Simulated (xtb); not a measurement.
# GeSi3H10O (SMILES O[SiH2][SiH2][GeH2][SiH3]) at GFN2-xTB

What is the vertical singlet–triplet gap of GeSi3H10O at GFN2-xTB? 

The calculation is run with xtb 6.7.1.

13 further runs of the same task are left out: 13 set aside as unsound or not needed.

### Step 1. The structure to begin with

The species is GeSi3H10O (15 atoms), meant as a singlet with charge 0. SMILES: `O[SiH2][SiH2][GeH2][SiH3]`. Geometry: a GFN2-xTB relaxation, a rough one for these elements and not checked as a minimum. This is one conformer, not always the lowest.

Bond lengths: O1–Si2 1.645 Å, Si2–Si3 2.302 Å, Si3–Ge4 2.353 Å, Ge4–Si5 2.338 Å, O1–H6 0.954 Å, Si2–H7 1.469 Å, Si2–H8 1.469 Å, Si3–H9 1.471 Å, Si3–H10 1.472 Å, Ge4–H11 1.520 Å, Ge4–H12 1.529 Å, Si5–H13 1.466 Å, Si5–H14 1.466 Å, Si5–H15 1.464 Å. Some angles: O1–Si2–Si3 94.1°, Si2–Si3–Ge4 102.4°, Si3–Ge4–Si5 121.1°, O1–Si2–H7 107.9°, O1–Si2–H8 107.8°, Si3–Si2–H7 120.3°, Si3–Si2–H8 119.6°, Si2–O1–H6 122.3°, Si2–Si3–H9 113.1°, Si2–Si3–H10 112.4°.

### Step 2. Energy and forces at GFN2-xTB

File in.coord:

```
$coord angs
    -0.9561500     0.8836100     0.9682300  O
    -0.0864400     0.2929600     2.2331200  Si
     0.9532300    -1.3292400     0.9732100  Si
    -0.0333400    -1.0332800    -1.1424600  Ge
    -0.0500900     1.0592600    -2.1841200  Si
    -1.5632100     1.6131100     1.0639200  H
    -1.0302800    -0.0845100     3.2937700  H
     0.7053900     1.3984000     2.7898500  H
     0.7746000    -2.6846400     1.5149300  H
     2.4124700    -1.1422500     0.9124000  H
    -1.4658000    -1.5301700    -1.0393100  H
     0.4798100    -2.0808100    -2.1306500  H
     0.7845500     2.0108100    -1.4442000  H
     0.4738900     1.0010900    -3.5516600  H
    -1.3986300     1.6256700    -2.2570200  H
$end
```

On the command line:

```
$ xtb --grad -- in.coord | tee out.txt
```

Standard output:

```text
* xtb version 6.7.1
   ID    Z sym.   atoms
    1    8 O      1
    2   14 Si     2, 3, 5
    3   32 Ge     4
    4    1 H      6-15

           -------------------------------------------------
          |                Calculation Setup                |
           -------------------------------------------------

          program call               : xtb --grad -- in.coord
          coordinate file            : in.coord
          omp threads                :                     1

           -------------------------------------------------
          |                 G F N 2 - x T B                 |
           -------------------------------------------------

      * Hamiltonian:
        H0-scaling (s, p, d)           1.850000    2.230000    2.230000
        zeta-weighting                 0.500000
      * Dispersion:
        s8                             2.700000
        a1                             0.520000
        a2                             5.000000
        s9                             5.000000
      * Repulsion:
        kExp                           1.500000    1.000000
        rExp                           1.000000
      * Coulomb:
        alpha                          2.000000
        third order                    shell-resolved
        anisotropic                    true
        a3                             3.000000
        a5                             4.000000
        cn-shift                       1.200000
        cn-exp                         4.000000
        max-rad                        5.000000

          ...................................................
          :                      SETUP                      :
          :.................................................:
          :  # basis functions                  54          :
          :  # atomic orbitals                  50          :
          :  # shells                           24          :
          :  # electrons                        32          :
          :  max. iterations                   250          :
          :  Hamiltonian                  GFN2-xTB          :
          :  restarted?                      false          :
          :  GBSA solvation                  false          :
          :  PC potential                    false          :
          :  electronic temp.          300.0000000     K    :
          :  accuracy                    1.0000000          :
          :  -> integral cutoff          0.2500000E+02      :
          :  -> integral neglect         0.1000000E-07      :
          :  -> SCF convergence          0.1000000E-05 Eh   :
          :  -> wf. convergence          0.1000000E-03 e    :
          :  Broyden damping             0.4000000          :
          :  net charge                          0          :
          :  unpaired electrons                  0          :
          ...................................................

 iter      E             dE          RMSdq      gap      omega  full diag
   1    -16.0593990 -0.160594E+02  0.876E+00    3.97       0.0  T
   2    -16.0191660  0.402330E-01  0.968E+00    3.34       1.0  T
   3    -16.4393105 -0.420144E+00  0.254E+00    3.97       1.0  T
   4    -16.4344504  0.486005E-02  0.199E+00    3.88       1.0  T
   5    -16.4440776 -0.962722E-02  0.533E-01    3.95       1.0  T
   6    -16.4437657  0.311914E-03  0.410E-01    3.97       1.0  T
   7    -16.4442514 -0.485643E-03  0.173E-01    3.95       1.0  T
   8    -16.4443426 -0.912770E-04  0.552E-02    3.95       1.0  T
   9    -16.4443419  0.689102E-06  0.383E-02    3.95       1.0  T
  10    -16.4443455 -0.359576E-05  0.857E-03    3.95       3.0  T
  11    -16.4443455  0.107770E-07  0.613E-03    3.95       4.2  T
  12    -16.4443456 -0.880276E-07  0.273E-03    3.95       9.4  T
  13    -16.4443456 -0.659746E-08  0.685E-04    3.95      37.7  T
  14    -16.4443456 -0.493646E-09  0.359E-04    3.95      72.0  T

   *** convergence criteria satisfied after 14 iterations ***

         #    Occupation            Energy/Eh            Energy/eV
      -------------------------------------------------------------
         1        2.0000           -0.7793312             -21.2067
       ...           ...                  ...                  ...
        10        2.0000           -0.4257419             -11.5850
        11        2.0000           -0.4246229             -11.5546
        12        2.0000           -0.4190130             -11.4019
        13        2.0000           -0.4099569             -11.1555
        14        2.0000           -0.3914920             -10.6530
        15        2.0000           -0.3723143             -10.1312
        16        2.0000           -0.3518718              -9.5749 (HOMO)
        17                         -0.2068087              -5.6276 (LUMO)
        18                         -0.2022052              -5.5023
        19                         -0.1932424              -5.2584
        20                         -0.1823935              -4.9632
        21                         -0.1766966              -4.8082
       ...                                ...                  ...
        50                          1.8950244              51.5662
      -------------------------------------------------------------
                  HL-Gap            0.1450630 Eh            3.9474 eV
             Fermi-level           -0.2793402 Eh           -7.6012 eV

 SCC (total)                   0 d,  0 h,  0 min,  0.015 sec
 SCC setup                      ...        0 min,  0.000 sec (  0.645%)
 Dispersion                     ...        0 min,  0.000 sec (  0.426%)
 classical contributions        ...        0 min,  0.000 sec (  0.153%)
 integral evaluation            ...        0 min,  0.002 sec ( 15.851%)
 iterations                     ...        0 min,  0.008 sec ( 51.838%)
 molecular gradient             ...        0 min,  0.005 sec ( 30.447%)
 printout                       ...        0 min,  0.000 sec (  0.578%)

         :::::::::::::::::::::::::::::::::::::::::::::::::::::
         ::                     SUMMARY                     ::
         :::::::::::::::::::::::::::::::::::::::::::::::::::::
         :: total energy             -16.324828270754 Eh    ::
         :: gradient norm              0.000739642429 Eh/a0 ::
         :: HOMO-LUMO gap              3.947365542119 eV    ::
         ::.................................................::
         :: SCC energy               -16.444299459887 Eh    ::
         :: -> isotropic ES            0.051495711335 Eh    ::
         :: -> anisotropic ES          0.003149786619 Eh    ::
         :: -> anisotropic XC          0.005035194416 Eh    ::
         :: -> dispersion             -0.012898514399 Eh    ::
         :: repulsion energy           0.119471189133 Eh    ::
         :: add. restraining           0.000000000000 Eh    ::
         :: total charge              -0.000000000000 e     ::
         :::::::::::::::::::::::::::::::::::::::::::::::::::::

           -------------------------------------------------
          |                Property Printout                |
           -------------------------------------------------

    * Orbital Energies and Occupations

         #    Occupation            Energy/Eh            Energy/eV
      -------------------------------------------------------------
         1        2.0000           -0.7793312             -21.2067
       ...           ...                  ...                  ...
         4        2.0000           -0.6340747             -17.2541
         5        2.0000           -0.5629353             -15.3183
         6        2.0000           -0.5529452             -15.0464
         7        2.0000           -0.4851315             -13.2011
         8        2.0000           -0.4779575             -13.0059
         9        2.0000           -0.4293506             -11.6832
        10        2.0000           -0.4257419             -11.5850
        11        2.0000           -0.4246229             -11.5546
        12        2.0000           -0.4190130             -11.4019
        13        2.0000           -0.4099569             -11.1555
        14        2.0000           -0.3914920             -10.6530
        15        2.0000           -0.3723143             -10.1312
        16        2.0000           -0.3518718              -9.5749 (HOMO)
        17                         -0.2068087              -5.6276 (LUMO)
        18                         -0.2022052              -5.5023
        19                         -0.1932424              -5.2584
        20                         -0.1823935              -4.9632
        21                         -0.1766966              -4.8082
        22                         -0.1620754              -4.4103
        23                         -0.1434520              -3.9035
        24                         -0.1393516              -3.7920
        25                         -0.1288686              -3.5067
        26                         -0.1015926              -2.7645
        27                         -0.0939505              -2.5565
       ...                                ...                  ...
        50                          1.8950244              51.5662
      -------------------------------------------------------------
                  HL-Gap            0.1450630 Eh            3.9474 eV
             Fermi-level           -0.2793402 Eh           -7.6012 eV

     #   Z          covCN         q      C6AA      α(0)
     1   8 O        1.576    -0.508    23.121     6.488
     2  14 Si       3.552     0.436   100.597    19.317
     3  14 Si       3.710     0.360   100.644    19.211
     4  32 Ge       3.733    -0.008   172.129    23.552
     5  14 Si       3.689     0.430    98.981    19.058
     6   1 H        0.808     0.285     0.766     1.375
     7   1 H        0.917    -0.112     5.998     3.830
     8   1 H        0.917    -0.115     6.121     3.870
     9   1 H        0.916    -0.114     6.064     3.852
    10   1 H        0.916    -0.124     6.495     3.986
    11   1 H        0.933    -0.093     5.312     3.604
    12   1 H        0.931    -0.094     5.339     3.613
    13   1 H        0.918    -0.122     6.411     3.960
    14   1 H        0.918    -0.112     6.018     3.837
    15   1 H        0.918    -0.110     5.911     3.803

 Mol. C6AA /au·bohr⁶  :       4945.120102
 Mol. C8AA /au·bohr⁸  :     228874.979699
 Mol. α(0) /au        :        123.355035

Wiberg/Mayer (AO) data.
largest (>0.10) Wiberg bond orders for each atom

 ---------------------------------------------------------------------------
     #   Z sym  total        # sym  WBO       # sym  WBO       # sym  WBO
 ---------------------------------------------------------------------------
     1   8 O    2.152 --     2 Si   1.110     6 H    0.899
     2  14 Si   3.819 --     1 O    1.110     8 H    0.885     7 H    0.885
                             3 Si   0.825
     3  14 Si   3.598 --    10 H    0.876     9 H    0.875     2 Si   0.825
                             4 Ge   0.781
     4  32 Ge   3.658 --    11 H    0.888    12 H    0.877     3 Si   0.781
                             5 Si   0.776
     5  14 Si   3.597 --    15 H    0.887    13 H    0.886    14 H    0.884
                             4 Ge   0.776
     6   1 H    0.918 --     1 O    0.899
     7   1 H    0.987 --     2 Si   0.885
     8   1 H    0.987 --     2 Si   0.885
     9   1 H    0.981 --     3 Si   0.875
    10   1 H    0.984 --     3 Si   0.876
    11   1 H    0.991 --     4 Ge   0.888
    12   1 H    0.990 --     4 Ge   0.877
    13   1 H    0.985 --     5 Si   0.886
    14   1 H    0.987 --     5 Si   0.884
    15   1 H    0.988 --     5 Si   0.887
 ---------------------------------------------------------------------------

Topologies differ in total number of bonds
Writing topology from bond orders to xtbtopo.mol

molecular dipole:
                 x           y           z       tot (Debye)
 q only:        0.124       0.415       0.662
   full:       -0.162       0.625       0.647       2.324
molecular quadrupole (traceless):
                xx          xy          yy          xz          yz          zz
 q only:        0.320      -2.338      -1.251      -0.135      -1.933       0.931
  q+dip:        2.483      -1.884      -1.135      -2.487       0.566      -1.347
   full:        2.398      -2.758      -0.965      -1.700      -0.211      -1.432

           -------------------------------------------------
          | TOTAL ENERGY              -16.324828270754 Eh   |
          | GRADIENT NORM               0.000739642429 Eh/α |
          | HOMO-LUMO GAP               3.947365542119 eV   |
           -------------------------------------------------

------------------------------------------------------------------------
------------------------------------------------------------------------
 total:
 * wall-time:     0 d,  0 h,  0 min,  0.027 sec
 *  cpu-time:     0 d,  0 h,  0 min,  0.027 sec
 * ratio c/w:     1.000 speedup
 SCF:
 * wall-time:     0 d,  0 h,  0 min,  0.015 sec
 *  cpu-time:     0 d,  0 h,  0 min,  0.015 sec
 * ratio c/w:     1.000 speedup
```

Standard error:

```text
normal termination of xtb
```

Wall time 0.059 s (1 thread of Intel Xeon Platinum 8559C (Emerald Rapids), shared host).

(Continued in part 2 of 2.)
